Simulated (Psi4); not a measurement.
# MP2/def2-SV(P) (density fitting, core potential, density fitting for correlation, sweep point 1) run of CH5Bi (BiH2Me)

Aim: the energy change on altering one bond length of CH5Bi (BiH2Me) at MP2/def2-SV(P) (density fitting, core potential, density fitting for correlation, sweep point 1), from 2 runs. 

The results are computed with Psi4 1.11.

## Step 1: The structure to begin with

CH5Bi has 7 atoms, charge 0, and is taken as a singlet. As SMILES, `[H][Bi]([H])[CH3]`. Geometry: a GFN2-xTB relaxation, a rough one for these elements and not checked as a minimum.

Bond lengths: Bi1–C4 2.275 Å, Bi1–H2 1.777 Å, Bi1–H3 1.777 Å, C4–H5 1.082 Å, C4–H6 1.079 Å, C4–H7 1.082 Å. Angles: Bi1–C4–H5 109.5°, Bi1–C4–H6 109.5°, Bi1–C4–H7 109.8°, H2–Bi1–C4 91.5°, H3–Bi1–C4 91.7°, H5–C4–H6 109.3°, H5–C4–H7 109.3°, H6–C4–H7 109.3°, H2–Bi1–H3 88.8°.

## Step 2: The energy at MP2/def2-SV(P) (density fitting, core potential, density fitting for correlation, sweep point 1)

File job.py:

```python
import psi4

psi4.set_memory('1600 MB')
psi4.set_num_threads(1)
psi4.set_output_file('ch5bi.out', False)

m = psi4.geometry("""
0 1
Bi     0.92407607     1.69561346     2.04012943
H      3.68375652     1.66492430     0.12710298
H     -0.37167133     4.03634162     0.00999665
C     -0.84788232    -1.46941324    -0.26870016
H      0.17538548    -3.20820694     0.05805239
H     -0.76275016    -0.99775650    -2.25092838
H     -2.80093316    -1.72150271     0.28434709
units bohr
symmetry c1
""")

psi4.set_options({
    'reference': 'rhf',
    'puream': True,
    'scf_type': 'df',
    'num_frozen_docc': 5,
})

E = psi4.energy("mp2/def2-SV(P)")
print(f'mp2/def2-SV(P) energy: {E:.10f} Eh')
```

Started as:

```bash
python job.py
```

ch5bi.out:

```text
[...]
    !!!  WARNING: ECP capability is in beta. Please check occupations closely.  !!!
[...]
  Running in c1 symmetry.
[...]
  Nuclear repulsion =   71.754712102007048
[...]
  Multiplicity = 1
[...]
  Nalpha       = 17
  Nbeta        = 17
[...]
    Number of basis functions: 50
[...]
   @DF-RHF iter   1:  -254.14437196347635   -2.42866e+00   7.80692e-03 DIIS/ADIIS
[...]
   @DF-RHF iter  11:  -254.24505735516195   -4.26326e-12   5.00334e-09 DIIS
[...]
    Orbital Energies [Eh]
    ---------------------
    Doubly Occupied:
       1A    -11.222890     2A     -6.680052     3A     -4.259209
       4A     -4.258600     5A     -4.253696     6A     -1.319047
       7A     -1.317290     8A     -1.310222     9A     -1.309942
      10A     -1.305611    11A     -0.928550    12A     -0.750047
      13A     -0.564287    14A     -0.563049    15A     -0.425928
      16A     -0.406436    17A     -0.345693
[...]
  @DF-RHF Final Energy:  -254.24505735516195
   => Energetics <=
    Nuclear Repulsion Energy =             71.7547121020070477
    One-Electron Energy =                -569.5584401097477212
    Two-Electron Energy =                 243.5586706525787406
    Total Energy =                       -254.2450573551619470
[...]
 Multipole Moments:
 ------------------------------------------------------------------------------------
     Multipole            Electronic (a.u.)      Nuclear  (a.u.)        Total (a.u.)
 ------------------------------------------------------------------------------------
 L = 1.  Multiply by 2.5417464519 to convert [e a0] to [Debye]
 Dipole X            :         11.2898568          -11.4176515           -0.1277947
 Dipole Y            :         20.4579425          -20.6614434           -0.2035009
 Dipole Z            :         20.1452231          -19.8422157            0.3030074
 Magnitude           :                                                    0.3867267
[...]
```

The script printed:

```text
mp2/def2-SV(P) energy: -254.4866153956 Eh
```

It took 3.9 s on 1 thread of Intel Xeon at 2.70GHz, shared host; peak memory 0.2 GiB.

## Step 3: The distorted shape at the same level

File job.py:

```python
import psi4

psi4.set_memory('1600 MB')
psi4.set_num_threads(1)
psi4.set_output_file('psi4.out', False)

molecule = psi4.geometry("""
0 1
Bi     1.31472404     1.74603702     1.92950864
H      4.07440448     1.71534787     0.01648219
H      0.01897663     4.08676518    -0.10062414
C     -0.45723435    -1.41898968    -0.37932095
H      0.56603345    -3.15778338    -0.05256840
H     -0.37210219    -0.94733293    -2.36154916
H     -2.80093316    -1.72150271     0.28434709
units au
symmetry c1
""")

psi4.set_options({
    'basis': 'def2-SV(P)',
    'reference': 'rhf',
    'puream': True,
    'scf_type': 'df',
    'num_frozen_docc': 5,
})

e_tot, wfn = psi4.energy('mp2', return_wfn=True)
print('E =', round(e_tot, 9))
```

Started as:

```bash
python job.py
```

psi4.out:

```text
[...]
    !!!  WARNING: ECP capability is in beta. Please check occupations closely.  !!!
[...]
  Running in c1 symmetry.
[...]
  Nuclear repulsion =   70.987072810202463
[...]
  Multiplicity = 1
[...]
  Nalpha       = 17
  Nbeta        = 17
[...]
    Number of basis functions: 50
[...]
   @DF-RHF iter   1:  -254.12344898156485   -2.50807e+00   7.74969e-03 ADIIS/DIIS
[...]
   @DF-RHF iter  11:  -254.22522141242271   -4.26326e-12   4.99991e-09 DIIS
[...]
    Orbital Energies [Eh]
    ---------------------
    Doubly Occupied:
       1A    -11.245573     2A     -6.681866     3A     -4.260974
       4A     -4.260465     5A     -4.255544     6A     -1.320789
       7A     -1.319215     8A     -1.312050     9A     -1.311785
      10A     -1.307460    11A     -0.912642    12A     -0.748080
      13A     -0.567451    14A     -0.521424    15A     -0.426173
      16A     -0.405038    17A     -0.347915
[...]
  @DF-RHF Final Energy:  -254.22522141242271
   => Energetics <=
    Nuclear Repulsion Energy =             70.9870728102024628
    One-Electron Energy =                -568.0156998001052671
    Two-Electron Energy =                 242.8034055774801061
    Total Energy =                       -254.2252214124227123
[...]
 Multipole Moments:
 ------------------------------------------------------------------------------------
     Multipole            Electronic (a.u.)      Nuclear  (a.u.)        Total (a.u.)
 ------------------------------------------------------------------------------------
 L = 1.  Multiply by 2.5417464519 to convert [e a0] to [Debye]
 Dipole X            :         11.7012588          -11.7490746           -0.0478158
 Dipole Y            :         20.5447195          -20.7042224           -0.1595029
 Dipole Z            :         20.0565518          -19.7483658            0.3081861
 Magnitude           :                                                    0.3502944
[...]
```

On the terminal:

```text
E = -254.469843665
```

Wall time 4.2 s (1 thread of Intel Xeon at 2.70GHz, shared host); peak memory 0.2 GiB.

## Step 4: Outcome

At MP2/def2-SV(P) (density fitting, core potential, density fitting for correlation, sweep point 1), 5 core orbitals frozen:

```
                                                         quantity          value
                                        first shape: total energy  -254.48662 Eh
                 first shape: HOMO energy (Hartree–Fock orbitals)       -9.41 eV
                 first shape: LUMO energy (Hartree–Fock orbitals)        2.86 eV
               first shape: HOMO–LUMO gap (Hartree–Fock orbitals)       12.27 eV
         first shape: correlation energy (5 core orbitals frozen)     -241.6 mEh
                                    distorted shape: total energy  -254.46984 Eh
             distorted shape: HOMO energy (Hartree–Fock orbitals)       -9.47 eV
             distorted shape: LUMO energy (Hartree–Fock orbitals)        2.80 eV
           distorted shape: HOMO–LUMO gap (Hartree–Fock orbitals)       12.26 eV
     distorted shape: correlation energy (5 core orbitals frozen)     -244.6 mEh
energy change with the C4–H7 bond stretched from 1.082 to 1.299 Å       0.456 eV
```

With the C4–H7 bond stretched from 1.082 to 1.299 Å the energy rises by 0.46 eV (44.0 kJ/mol). The first shape isn't relaxed at this level, so the change isn't measured from a minimum.
